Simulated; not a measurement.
# CH6Si2Te: rigid scan of one bond length from a Python script

How does the energy of CH6Si2Te change as one bond is stretched? The task is a rigid scan of one bond length, for CH6Si2Te. SMILES: C[SiH]1[SiH2][Te]1.

All numbers are computed with an electronic-structure code through its Python package. Level of theory: CAM-B3LYP/def2-SVP.

**1. The structure**

Bond lengths: C1–Si2 1.806 Å, Si2–Si3 2.171 Å, Si2–Te4 2.552 Å, Si3–Te4 2.484 Å, C1–H5 1.114 Å, C1–H6 1.158 Å, C1–H7 1.116 Å, Si2–H8 1.432 Å, Si3–H9 1.519 Å, Si3–H10 1.475 Å. Angles (14 of 19 angles, heavy atoms first): C1–Si2–Si3 111.8°, C1–Si2–Te4 111.9°, Si3–Si2–Te4 62.9°, Si2–Si3–Te4 66.1°, Si2–Te4–Si3 51.0°, C1–Si2–H8 122.3°, Si3–Si2–H8 116.0°, Te4–Si2–H8 117.5°, Si2–C1–H5 113.9°, Si2–C1–H6 111.9°, Si2–C1–H7 111.6°, Si2–Si3–H9 115.1°, Si2–Si3–H10 115.8°, Te4–Si3–H9 115.0°.

The script holds or builds the structure itself.

**2. The script**

Input file scan.py:

```python
"""Stretching a bond of CH6Si2Te, the rest held rigid."""

from dataclasses import dataclass

import dft as az
from ase import Atoms
import matplotlib.pyplot as plt
import numpy as np


@dataclass(frozen=True)
class Settings:
    basis_set: str = "def2-SVP"
    xc: str = "CAM-B3LYP"


settings = Settings()

atoms = Atoms(["C", "Si", "Si", "Te", "H", "H", "H", "H", "H", "H"], positions=[
    (-1.1901, 0.7508, -0.6847),
    (-0.4493, -0.6766, 0.1362),
    (1.5762, -0.2644, 0.7987),
    (1.4524, -1.6846, -1.2355),
    (-0.4732, 1.3396, -1.3011),
    (-1.6695, 1.4839, 0.0721),
    (-2.0166, 0.4469, -1.3704),
    (-1.2113, -1.5638, 0.9622),
    (2.0011, -0.9906, 2.0636),
    (2.0634, 1.1074, 0.5618),
])
molecule = az.Crystal.molecule_from_ase(atoms)

symbols = [site.symbol for site in molecule.cartesian_sites]
start = np.array([site.position_ang for site in molecule.cartesian_sites])
axis = (start[7] - start[1]) / np.linalg.norm(start[7] - start[1])
moving = [7]
lengths, energies = [1.22, 1.32, 1.43, 1.57, 1.79, 2.15, 2.58, 3.15], []
for length in lengths:
    xyz = start.copy()
    xyz[moving] += (length - np.linalg.norm(start[7] - start[1])) * axis
    point = az.Crystal.molecule()
    for symbol, xyz in zip(symbols, xyz):
        point = point.atom(symbol, xyz.tolist())
    model = (
        point.calculation()
        .basis(gaussian=settings.basis_set)
        .functional(settings.xc)  # level of theory
        .spin("collinear")  # two spin channels
    )
    r = model.run(threads=1).report
    energies.append(r["free_energy_ev"])
    print(f"r = {length:6.3f} A  E = {energies[-1]:.5f} eV  <S^2> = {abs(r['mean_field']['state']['spin_squared']):.3f}")

print("energy above the lowest point (eV):", [round(e - min(energies), 3) for e in energies])
plt.figure(figsize=(4.5, 3))
plt.plot(lengths, np.array(energies) - min(energies), "o-")
plt.xlabel("bond length (A)")
plt.ylabel("E - E(min) (eV)")
plt.tight_layout()
plt.savefig("scan.png", dpi=100)
```

**3. What the engine is handed**

The package turns the script's settings into the engine's input (first run):

```yaml
crystal:
  periodic: [false, false, false]
  atoms:
    - { symbol: C, position_ang: [-1.1901, 0.7508, -0.6847] }
    - { symbol: Si, position_ang: [-0.4493, -0.6766, 0.1362] }
    - { symbol: Si, position_ang: [1.5762, -0.2644, 0.7987] }
    - { symbol: Te, position_ang: [1.4524, -1.6846, -1.2355] }
    - { symbol: H, position_ang: [-0.4732, 1.3396, -1.3011] }
    - { symbol: H, position_ang: [-1.6695, 1.4839, 0.0721] }
    - { symbol: H, position_ang: [-2.0166, 0.4469, -1.3704] }
    - { symbol: H, position_ang: [-1.0985817976319554, -1.4325616940407753, 0.8400146520262404] }
    - { symbol: H, position_ang: [2.0011, -0.9906, 2.0636] }
    - { symbol: H, position_ang: [2.0634, 1.1074, 0.5618] }
basis:
  gaussian:
    orbitals: def2-SVP
hamiltonian:
  xc: cam_b3lyp
magnetization:
  spin_polarized: true
```

**4. Launch**

The run is started by

```
$ python scan.py
```

The log of the run:

```text
r =  1.220 A  E = -24176.02320 eV  <S^2> = 0.000
r =  1.320 A  E = -24176.66513 eV  <S^2> = 0.000
r =  1.430 A  E = -24176.94939 eV  <S^2> = 0.000
r =  1.570 A  E = -24176.91346 eV  <S^2> = 0.000
r =  1.790 A  E = -24176.39956 eV  <S^2> = 0.000
r =  2.150 A  E = -24175.20031 eV  <S^2> = 0.000
r =  2.580 A  E = -24173.96024 eV  <S^2> = 0.358
r =  3.150 A  E = -24173.35736 eV  <S^2> = 0.849
energy above the lowest point (eV): [0.926, 0.284, 0.0, 0.036, 0.55, 1.749, 2.989, 3.592]
```

Wall time 3.2 min (1 thread of Arm Neoverse N1, shared host); peak memory 0.58 GiB.

**5. Inputs of later runs**

The engine's inputs for some of the other runs:

Run 4, against run 1:

```diff
@@ -11 +11 @@
-    - { symbol: H, position_ang: [-1.0985817976319554, -1.4325616940407753, 0.8400146520262404] }
+    - { symbol: H, position_ang: [-1.2848511658050574, -1.649435950527883, 1.041928691541965] }
```

Run 6, against run 1:

```diff
@@ -11 +11 @@
-    - { symbol: H, position_ang: [-1.0985817976319554, -1.4325616940407753, 0.8400146520262404] }
+    - { symbol: H, position_ang: [-1.5935261187776262, -2.0088275755636613, 1.3765290998823088] }
```

Run 8, against run 1:

```diff
@@ -11 +11 @@
-    - { symbol: H, position_ang: [-1.0985817976319554, -1.4325616940407753, 0.8400146520262404] }
+    - { symbol: H, position_ang: [-2.1257243135579174, -2.628468308383969, 1.9534263556415221] }
```

**6. The engine's runs**

The 8 runs, in the order started:

```
run  distance (Å)  energy from run 3 (eV)  <S²>  SCF cycles  CPU time (s)
  1          1.22                  0.9262  0.00          16            17
  2          1.32                  0.2843  0.00          16            17
  3          1.43                  0.0000  0.00          16            17
  4          1.57                  0.0359  0.00          16            17
  5          1.79                  0.5498  0.00          16            17
  6          2.15                  1.7491  0.00          20            19
  7          2.58                  2.9891  0.36          40            41
  8          3.15                  3.5920  0.85          57            45
```

**7. Summary of results**

| quantity | value |
| --- | --- |
| runs compared | 8 |
| range of energy | 3.592 eV |
| lowest point, distance (Å) | 1.43 |

What this shows: The lowest point, at 1.43, lies inside the range. The ends stand 0.926 and 3.59 eV above it. Notes:
- Total energies depend on the basis set; only differences at equal settings carry meaning.
- The rest of the molecule is held rigid at a force-field or estimated start geometry, and the basis set is modest; single-reference methods fail as a bond breaks.
- def2 sets replace the cores of elements past krypton by effective core potentials.
- The expectation value of S² is noticeably off S(S+1) in at least one run, so that state is spin-contaminated.
